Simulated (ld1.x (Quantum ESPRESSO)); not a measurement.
# A TM potential for Br, from input to tests

Task: generate the file, and judge it by its errors in other configurations, its logarithmic derivatives, its ghosts and its cutoff.

Program: ld1.x (Quantum ESPRESSO) 7.5. Reference atom: PBE, scalar-relativistic, spherical and spin-unpolarised. All values are calculated.

**1. Starting point**

Typed settings, in words:

- element: bromine (Br, Z = 35)
- type: norm-conserving Troullier–Martins (Kleinman–Bylander form)
- frozen core: [Ar] 3d10
- valence charge: 7
- reference configuration: 4s2 4p5
- partial waves: 4p (bound): rc 1.20 bohr; 4d channel at 0.15 Ry: rc 1.10 bohr; 4s (bound): rc 1.10 bohr
- local potential: the s channel
- core correction: not asked for

The nodes and maxima of the atom's own shells, from an earlier all-electron run, set the scale for the radii.

All-electron outer shells of the reference configuration (PBE, scalar-relativistic, ld1.x):

```tsv
shell	level (eV)	outermost node (bohr)	outermost maximum (bohr)
3p	-173.49	0.21	0.48
3d	-66.72	–	0.43
4s	-20.13	0.67	1.41
4p	-7.86	0.70	1.66
```

**2. The generation run**

The input, Br.in:

```
 &input
   title='Br', zed=35., rel=1, dft='PBE', iswitch=3,
   config='[Ar] 3d10 4s2 4p5 4d-2',
   nld=3, rlderiv=1.30, eminld=-3.0, emaxld=5.0, deld=0.02
 /
 &inputp
   pseudotype=2, tm=.true., lloc=0,
   nlcc=.false.,
   file_pseudopw='Br.UPF', file_wfcaegen='ae.wfc', file_wfcncgen='nc.wfc', file_beta='beta', file_chi='chi'
 /
3
4P  2  1   5.00   0.00  1.20  1.20  0.0
4D  3  2  -2.00   0.15  1.10  1.10  0.0
4S  1  0   2.00   0.00  1.10  1.10  0.0
 &test
   configts(1)='4s2 4p5'
 /
```

Command:

```bash
$ ld1.x < Br.in > Br.out
```

What the program wrote to Br.out (without the banner and most projector matrices):

```text
     Program LD1 v.7.5
     --------------------------- All-electron run ----------------------------

     Br
     scalar relativistic calculation

     atomic number is 35.00
     dft =PBE   lsd =0 sic =0 latt =0  beta=0.20 tr2=1.0E-14
     Exchange-correlation= PBE
                           (   1   4   3   4   0   0   0)
     mesh =1213 r(mesh) =  98.95369 a.u. xmin = -7.00 dx = 0.01250
     1 Ry =  13.60569312 eV, c = 137.03599908

     n l     nl                  e(Ry)          e(Ha)          e(eV)
     1 0     1S 1( 2.00)      -978.8645      -489.4322    -13318.1300
     2 0     2S 1( 2.00)      -127.3806       -63.6903     -1733.1013
     2 1     2P 1( 6.00)      -112.3470       -56.1735     -1528.5587
     3 0     3S 1( 2.00)       -17.4982        -8.7491      -238.0753
     3 1     3P 1( 6.00)       -12.7514        -6.3757      -173.4923
     3 2     3D 1(10.00)        -4.9037        -2.4519       -66.7184
     4 0     4S 1( 2.00)        -1.4798        -0.7399       -20.1342
     4 1     4P 1( 5.00)        -0.5777        -0.2888        -7.8596

     final scf error:  9.2E-15 reached in  38 iterations

     Etot =   -5212.829535 Ry,   -2606.414768 Ha,  -70924.158959 eV

     Ekin =    5325.613312 Ry,    2662.806656 Ha,   72458.660419 eV
     Encl =  -12569.667307 Ry,   -6284.833654 Ha, -171019.036043 eV
     Eh   =    2215.406330 Ry,    1107.703165 Ha,   30142.138670 eV
     Exc  =    -184.181870 Ry,     -92.090935 Ha,   -2505.922004 eV

     normalization and overlap integrals

     s(1S/1S) =  1.000000  <r> =   0.0427  <r2> =    0.0025  r(max) =   0.0279
     s(2S/2S) =  1.000000  <r> =   0.1895  <r2> =    0.0424  r(max) =   0.1584
     s(2P/2P) =  1.000000  <r> =   0.1654  <r2> =    0.0335  r(max) =   0.1280
     s(3S/3S) =  1.000000  <r> =   0.5514  <r2> =    0.3498  r(max) =   0.4817
     s(3P/3P) =  1.000000  <r> =   0.5641  <r2> =    0.3728  r(max) =   0.4817
     s(3D/3D) =  1.000000  <r> =   0.5904  <r2> =    0.4326  r(max) =   0.4305
     s(4S/4S) =  1.000000  <r> =   1.6749  <r2> =    3.2214  r(max) =   1.4115
     s(4P/4P) =  1.000000  <r> =   2.1055  <r2> =    5.2358  r(max) =   1.6606

     ------------------------ End of All-electron run ------------------------

     --------------------- Generating NC pseudopotential ---------------------

      Generating local pot.: lloc=0, matching radius rcloc =   1.1000

      Wfc   4P  rcut= 1.215  Using Troullier-Martins method

      Wfc   4D  rcut= 1.099  Using Troullier-Martins method

     ------------------- End of pseudopotential generation -------------------

     [... the all-electron block is printed once more ...]


     Computing logarithmic derivative in   1.30138
     Computing logarithmic derivative in   1.30138
     Computing the partial wave expansion
       no projector for channel:   0
     R is outside the sphere for l=    1 j= 0.00
     R is outside the sphere for l=    2 j= 0.00

     ---------------------- Testing the pseudopotential ----------------------

     Br
     scalar relativistic calculation

     atomic number is 35.00   valence charge is  7.00
     dft =PBE   lsd =0 sic =0 latt =0  beta=0.20 tr2=1.0E-14
     mesh =1213 r(mesh) =  98.95369 xmin = -7.00 dx = 0.01250

     n l     nl             e AE (Ry)        e PS (Ry)    De AE-PS (Ry)
     1 0     4S   1( 2.00)       -1.47984       -1.47982       -0.00001
     2 1     4P   1( 5.00)       -0.57767       -0.57765       -0.00002

     eps = 3.5E-15  iter = 17

     Etot =   -5212.829535 Ry,   -2606.414768 Ha,  -70924.158959 eV
     Etotps =   -26.764981 Ry,     -13.382490 Ha,    -364.156112 eV

     Ekin =       8.970410 Ry,       4.485205 Ha,     122.048651 eV
     Encl =     -52.463170 Ry,     -26.231585 Ha,    -713.797788 eV
     Ehrt =      22.392733 Ry,      11.196367 Ha,     304.668658 eV
     Ecxc =      -5.015640 Ry,      -2.507820 Ha,     -68.241257 eV
     Epseu=      -0.649315 Ry,      -0.324657 Ha,      -8.834376 eV

     ---------------------- End of pseudopotential test ----------------------
```

Run time: 1.6 s. Hardware: 1 thread of Neoverse-V1, shared host. This counts the later configuration tests of the new file too.

Partial waves on a coarse radial grid (AE all-electron, PS pseudo):

```tsv
r (bohr)	4p AE	4p PS
0.060	0.1639	0.0056
0.120	0.1923	0.0217
0.180	0.0597	0.0463
0.240	-0.1102	0.0768
0.300	-0.2448	0.1097
0.360	-0.3199	0.1417
0.420	-0.3370	0.1705
0.480	-0.3077	0.1950
0.540	-0.2458	0.2152
0.600	-0.1633	0.2328
0.660	-0.0699	0.2498
0.720	0.0274	0.2689
0.780	0.1236	0.2924
0.840	0.2154	0.3224
0.900	0.3009	0.3602
0.960	0.3785	0.4059
1.020	0.4480	0.4574
1.080	0.5091	0.5111
1.140	0.5622	0.5623
1.200	0.6075	0.6075
1.260	0.6454	0.6454
1.320	0.6764	0.6764
1.380	0.7012	0.7012
1.440	0.7201	0.7201
1.500	0.7338	0.7338
1.560	0.7429	0.7429
```

**3. Transferability test**

The input, Br.test.in:

```
 &input
   title='Br', zed=35., rel=1, dft='PBE', iswitch=2,
   config='[Ar] 3d10 4s2 4p5 4d-2'
 /
 &test
   file_pseudo='Br.UPF', nconf=8,
   configts(1)='4s2 4p5',
   configts(2)='4s2 4p4',
   configts(3)='4s2 4p3',
   configts(4)='4s2 4p2',
   configts(5)='4s2 4p4.5',
   configts(6)='4s2 4p5.3',
   configts(7)='4s1 4p6',
   configts(8)='4s2 4p1'
 /
```

Command:

```bash
$ ld1.x < Br.test.in > Br.test.out
```

Br.test.out, the pseudopotential blocks:

```text
     ---------------------- Testing the pseudopotential ----------------------

     Br
     scalar relativistic calculation

     atomic number is 35.00   valence charge is  7.00
     dft =PBE   lsd =0 sic =0 latt =0  beta=0.20 tr2=1.0E-14
     mesh =1213 r(mesh) =  98.95369 xmin = -7.00 dx = 0.01250

     n l     nl             e AE (Ry)        e PS (Ry)    De AE-PS (Ry)
     1 0     4S   1( 2.00)       -1.47984       -1.47982       -0.00001
     2 1     4P   1( 5.00)       -0.57767       -0.57765       -0.00002

     eps = 3.5E-15  iter = 17

     Etot =   -5212.829535 Ry,   -2606.414768 Ha,  -70924.158959 eV
     Etotps =   -26.764981 Ry,     -13.382490 Ha,    -364.156112 eV

     Ekin =       8.970410 Ry,       4.485205 Ha,     122.048651 eV
     Encl =     -52.463170 Ry,     -26.231585 Ha,    -713.797788 eV
     Ehrt =      22.392733 Ry,      11.196367 Ha,     304.668658 eV
     Ecxc =      -5.015640 Ry,      -2.507820 Ha,     -68.241257 eV
     Epseu=      -0.649315 Ry,      -0.324657 Ha,      -8.834376 eV

     ---------------------- End of pseudopotential test ----------------------

     ---------------------- Testing the pseudopotential ----------------------

     Br
     scalar relativistic calculation

     atomic number is 35.00   valence charge is  7.00
     dft =PBE   lsd =0 sic =0 latt =0  beta=0.20 tr2=1.0E-14
     mesh =1213 r(mesh) =  98.95369 xmin = -7.00 dx = 0.01250

     n l     nl             e AE (Ry)        e PS (Ry)    De AE-PS (Ry)
     1 0     4S   1( 2.00)       -2.23398       -2.23843        0.00445
     2 1     4P   1( 4.00)       -1.28406       -1.28654        0.00248

     eps = 6.6E-15  iter = 36

     Etot =   -5211.906836 Ry,   -2605.953418 Ha,  -70911.604995 eV
     Etotps =   -25.840987 Ry,     -12.920494 Ha,    -351.584545 eV
     dEtot_ae =       0.922699 Ry
     dEtot_ps =       0.923993 Ry,   Delta E=      -0.001294 Ry

     Ekin =       8.330931 Ry,       4.165465 Ha,     113.348085 eV
     Encl =     -46.851964 Ry,     -23.425982 Ha,    -637.453443 eV
     Ehrt =      17.499825 Ry,       8.749913 Ha,     238.097250 eV
     Ecxc =      -4.378381 Ry,      -2.189191 Ha,     -59.570912 eV
     Epseu=      -0.441398 Ry,      -0.220699 Ha,      -6.005525 eV

     ---------------------- End of pseudopotential test ----------------------

     ---------------------- Testing the pseudopotential ----------------------

     Br
     scalar relativistic calculation

     atomic number is 35.00   valence charge is  7.00
     dft =PBE   lsd =0 sic =0 latt =0  beta=0.20 tr2=1.0E-14
     mesh =1213 r(mesh) =  98.95369 xmin = -7.00 dx = 0.01250

     n l     nl             e AE (Ry)        e PS (Ry)    De AE-PS (Ry)
     1 0     4S   1( 2.00)       -3.07502       -3.08468        0.00966  !
     2 1     4P   1( 3.00)       -2.07453       -2.07949        0.00497

     eps = 7.7E-15  iter = 32

     Etot =   -5210.233974 Ry,   -2605.116987 Ha,  -70888.844544 eV
     Etotps =   -24.164007 Ry,     -12.082004 Ha,    -328.768069 eV
     dEtot_ae =       2.595562 Ry
     dEtot_ps =       2.600973 Ry,   Delta E=      -0.005412 Ry

     Ekin =       7.380799 Ry,       3.690399 Ha,     100.420880 eV
     Encl =     -40.458305 Ry,     -20.229152 Ha,    -550.463280 eV
     Ehrt =      12.820336 Ry,       6.410168 Ha,     174.429556 eV
     Ecxc =      -3.657752 Ry,      -1.828876 Ha,     -49.766248 eV
     Epseu=      -0.249085 Ry,      -0.124543 Ha,      -3.388978 eV

     ---------------------- End of pseudopotential test ----------------------

     ---------------------- Testing the pseudopotential ----------------------

     Br
     scalar relativistic calculation

     atomic number is 35.00   valence charge is  7.00
     dft =PBE   lsd =0 sic =0 latt =0  beta=0.20 tr2=1.0E-14
     mesh =1213 r(mesh) =  98.95369 xmin = -7.00 dx = 0.01250

     n l     nl             e AE (Ry)        e PS (Ry)    De AE-PS (Ry)
     1 0     4S   1( 2.00)       -3.98388       -3.99682        0.01293  !
     2 1     4P   1( 2.00)       -2.93163       -2.93603        0.00440

     eps = 6.8E-15  iter = 18

     Etot =   -5207.736308 Ry,   -2603.868154 Ha,  -70854.862071 eV
     Etotps =   -21.660827 Ry,     -10.830413 Ha,    -294.710559 eV
     dEtot_ae =       5.093227 Ry
     dEtot_ps =       5.104154 Ry,   Delta E=      -0.010927 Ry

     Ekin =       6.137733 Ry,       3.068866 Ha,      83.508108 eV
     Encl =     -33.430981 Ry,     -16.715491 Ha,    -454.851671 eV
     Ehrt =       8.629244 Ry,       4.314622 Ha,     117.406843 eV
     Ecxc =      -2.889811 Ry,      -1.444906 Ha,     -39.317886 eV
     Epseu=      -0.107011 Ry,      -0.053505 Ha,      -1.455954 eV

     ---------------------- End of pseudopotential test ----------------------

     ---------------------- Testing the pseudopotential ----------------------

     Br
     scalar relativistic calculation

     atomic number is 35.00   valence charge is  7.00
     dft =PBE   lsd =0 sic =0 latt =0  beta=0.20 tr2=1.0E-14
     mesh =1213 r(mesh) =  98.95369 xmin = -7.00 dx = 0.01250

     n l     nl             e AE (Ry)        e PS (Ry)    De AE-PS (Ry)
     1 0     4S   1( 2.00)       -1.84438       -1.84637        0.00199
     2 1     4P   1( 4.50)       -0.91887       -0.91995        0.00109

     eps = 6.7E-15  iter = 27

     Etot =   -5212.456550 Ry,   -2606.228275 Ha,  -70919.084238 eV
     Etotps =   -26.391681 Ry,     -13.195840 Ha,    -359.077109 eV
     dEtot_ae =       0.372985 Ry
     dEtot_ps =       0.373300 Ry,   Delta E=      -0.000315 Ry

     Ekin =       8.691416 Ry,       4.345708 Ha,     118.252734 eV
     Encl =     -49.767840 Ry,     -24.883920 Ha,    -677.125954 eV
     Ehrt =      19.941772 Ry,       9.970886 Ha,     271.321631 eV
     Ecxc =      -4.710141 Ry,      -2.355070 Ha,     -64.084730 eV
     Epseu=      -0.546888 Ry,      -0.273444 Ha,      -7.440789 eV

     ---------------------- End of pseudopotential test ----------------------

     ---------------------- Testing the pseudopotential ----------------------

     Br
     scalar relativistic calculation

     atomic number is 35.00   valence charge is  7.00
     dft =PBE   lsd =0 sic =0 latt =0  beta=0.20 tr2=1.0E-14
     mesh =1213 r(mesh) =  98.95369 xmin = -7.00 dx = 0.01250

     n l     nl             e AE (Ry)        e PS (Ry)    De AE-PS (Ry)
     1 0     4S   1( 2.00)       -1.27532       -1.27440       -0.00091
     2 1     4P   1( 5.30)       -0.38640       -0.38594       -0.00046

     eps = 9.3E-15  iter = 18

     Etot =   -5212.973845 Ry,   -2606.486922 Ha,  -70926.122387 eV
     Etotps =   -26.909238 Ry,     -13.454619 Ha,    -366.118837 eV
     dEtot_ae =      -0.144309 Ry
     dEtot_ps =      -0.144258 Ry,   Delta E=      -0.000052 Ry

     Ekin =       9.096424 Ry,       4.548212 Ha,     123.763156 eV
     Encl =     -53.958764 Ry,     -26.979382 Ha,    -734.146386 eV
     Ehrt =      23.841759 Ry,      11.920879 Ha,     324.383650 eV
     Ecxc =      -5.183254 Ry,      -2.591627 Ha,     -70.521766 eV
     Epseu=      -0.705403 Ry,      -0.352701 Ha,      -9.597491 eV

     ---------------------- End of pseudopotential test ----------------------

     ---------------------- Testing the pseudopotential ----------------------

     Br
     scalar relativistic calculation

     atomic number is 35.00   valence charge is  7.00
     dft =PBE   lsd =0 sic =0 latt =0  beta=0.20 tr2=1.0E-14
     mesh =1213 r(mesh) =  98.95369 xmin = -7.00 dx = 0.01250

     n l     nl             e AE (Ry)        e PS (Ry)    De AE-PS (Ry)
     1 0     4S   1( 1.00)       -1.53798       -1.53990        0.00192
     2 1     4P   1( 6.00)       -0.62168       -0.62343        0.00175

     eps = 8.2E-15  iter = 22

     Etot =   -5211.920279 Ry,   -2605.960139 Ha,  -70911.787892 eV
     Etotps =   -25.855487 Ry,     -12.927744 Ha,    -351.781823 eV
     dEtot_ae =       0.909257 Ry
     dEtot_ps =       0.909493 Ry,   Delta E=      -0.000237 Ry

     Ekin =       9.548716 Ry,       4.774358 Ha,     129.916904 eV
     Encl =     -51.845923 Ry,     -25.922961 Ha,    -705.399717 eV
     Ehrt =      22.030404 Ry,      11.015202 Ha,     299.738914 eV
     Ecxc =      -4.946214 Ry,      -2.473107 Ha,     -67.296671 eV
     Epseu=      -0.642470 Ry,      -0.321235 Ha,      -8.741252 eV

     ---------------------- End of pseudopotential test ----------------------

     ---------------------- Testing the pseudopotential ----------------------

     Br
     scalar relativistic calculation

     atomic number is 35.00   valence charge is  7.00
     dft =PBE   lsd =0 sic =0 latt =0  beta=0.20 tr2=1.0E-14
     mesh =1213 r(mesh) =  98.95369 xmin = -7.00 dx = 0.01250

     n l     nl             e AE (Ry)        e PS (Ry)    De AE-PS (Ry)
     1 0     4S   1( 2.00)       -4.94764       -4.95799        0.01036  !
     2 1     4P   1( 1.00)       -3.84312       -3.83910       -0.00402

     eps = 2.7E-16  iter = 15

     Etot =   -5204.353576 Ry,   -2602.176788 Ha,  -70808.837653 eV
     Etotps =   -18.276390 Ry,      -9.138195 Ha,    -248.662952 eV
     dEtot_ae =       8.475960 Ry
     dEtot_ps =       8.488591 Ry,   Delta E=      -0.012631 Ry

     Ekin =       4.603989 Ry,       2.301995 Ha,      62.640462 eV
     Encl =     -25.871325 Ry,     -12.935662 Ha,    -351.997306 eV
     Ehrt =       5.123332 Ry,       2.561666 Ha,      69.706485 eV
     Ecxc =      -2.106321 Ry,      -1.053160 Ha,     -28.657956 eV
     Epseu=      -0.026065 Ry,      -0.013033 Ha,      -0.354638 eV

     ---------------------- End of pseudopotential test ----------------------
```

Energies count from the reference configuration 4s2 4p5; the error is all-electron less pseudo.

| valence configuration | charge | ΔE all-electron (eV) | error AE − PS (meV) |
| --- | --- | --- | --- |
| 4s2 4p4 | +1 | 12.554 | -18 |
| 4s2 4p3 | +2 | 35.314 | -74 |
| 4s2 4p2 | +3 | 69.297 | -149 |
| 4s2 4p4.5 | +0.5 | 5.075 | -4.3 |
| 4s2 4p5.3 | -0.3 | -1.963 | -0.7 |
| 4s1 4p6 | 0 | 12.371 | -3.2 |
| 4s2 4p1 | +4 | 115.321 | -172 |

**4. Logarithmic derivatives**

Taken from the files of the generation run. The phase is arctan(r·u′/u) with u = r·R, unwrapped, with energies in Ry. A pole is an energy at which the radial function vanishes at the test radius. The pseudo phase is shifted by a multiple of π to meet the all-electron one at the reference energy. Levels narrower than the energy grid can be missing from the poles. The last column is the largest difference on the grid between −1 and +1 Ry.

| channel | radius (bohr) | reference (Ry) | poles AE | poles PS | window around the reference with phases within 0.05 rad (Ry) | largest difference near zero (rad) |
| --- | --- | --- | --- | --- | --- | --- |
| s | 1.30 | -1.48 | none | 4.64 | below 0.3 | 0.069 |
| p | 1.30 | -0.58 | none | -2.28 | -1.6 to 0.6 | 0.068 |
| d | 1.30 | 0.15 | none | -2.33 | -1.6 to 2.6 | 0.009 |

Phases (rad) along the scan:

```tsv
E (Ry)	s AE	s PS	p AE	p PS
-3.00	0.841	0.832	1.097	4.048
-2.52	0.740	0.735	1.058	3.560
-2.04	0.610	0.608	1.011	1.176
-1.56	0.442	0.442	0.954	0.993
-1.08	0.230	0.228	0.882	0.890
-0.60	-0.020	-0.031	0.792	0.792
-0.12	-0.282	-0.311	0.676	0.682
0.36	-0.525	-0.575	0.526	0.554
0.84	-0.727	-0.796	0.335	0.403
1.32	-0.887	-0.971	0.102	0.228
1.80	-1.010	-1.108	-0.156	0.032
2.28	-1.105	-1.216	-0.410	-0.170
2.76	-1.181	-1.304	-0.632	-0.366
3.24	-1.241	-1.379	-0.810	-0.541
3.72	-1.290	-1.447	-0.949	-0.691
4.20	-1.331	-1.511	-1.056	-0.816
4.68	-1.365	-1.577	-1.140	-0.918
```

**5. Cutoff and ghost test in a Bessel basis**

A separate test, outside the generator: the pseudo-atom's Hamiltonian at the reference potential is diagonalised in spherical Bessel functions j_l(qr) that vanish at 20 bohr, with q² up to the cutoff.

All-electron valence levels (Ry): 4p -0.5777, 4s -1.4798. The lowest levels of each channel (Ry) by cutoff; the last column sums, over occupied levels, occupation times the distance from the level at 400 Ry. A positive value at high cutoff is not a bound level.

```tsv
cutoff (Ry)	p #1	p #2	d #1	s #1	f #1	Σ f·Δε (mRy)
8	-0.5181	0.0328	0.0704	-1.2252	0.1178	806.7
21	-0.5476	0.0321	0.0703	-1.3509	0.1178	407.9
50	-1.5253	-0.5360	0.0703	-1.4562	0.1178	255.2
90	-2.1033	-0.5768	0.0703	-1.4735	0.1178	16.8
110	-2.1329	-0.5770	0.0703	-1.4769	0.1178	9.0
180	-2.2898	-0.5775	0.0702	-1.4790	0.1178	2.5
260	-2.3501	-0.5776	0.0698	-1.4795	0.1178	0.8
350	-2.3672	-0.5776	-1.8895	-1.4797	0.1178	0.1
400	-2.3745	-0.5776	-2.3726	-1.4798	0.1178	0.0
```

The sum stays within 10 mRy from 110 Ry and within 1 mRy from 260 Ry. The sum leaves out empty levels, which can need more. Ghost test: ghost states, bound below the all-electron valence or empty levels of the same l: p at -32.3 eV, d at -32.3 eV.

**6. What came out**

```
                                                quantity                           value
               cutoffs for 10 and 1 mRy, occupied levels               110 Ry and 260 Ry
                                            bound ghosts  p at -32.31 eV, d at -32.28 eV
                            largest test error (AE − PS)           -172 meV, for 4s2 4p1
largest phase difference near zero energy, channels read                       0.069 rad
```

**Reading.** A bound ghost (p, d) makes it unfit for use: electrons can fall into a state that the atom doesn't have. The worst unpolarised test, 4s2 4p1, is off by 172 meV on 115.3 eV; by total energies transferability rates as fair for so large an energy. That test lies far up in energy; among those under 40 eV, nearer to bonding, the largest error is 74 meV. It counts as hard, with 110 Ry needed at the looser tolerance. The slowest occupied level is 4s: taken alone it needs 180 Ry to come within 1 mRy, against 90 Ry for 4p. Near zero energy the largest phase difference among the channels read is 0.07 rad, in the s channel. The pseudo curves have poles with no partner nearby in the atom's: p at -2.28 Ry, d at -2.33 Ry.
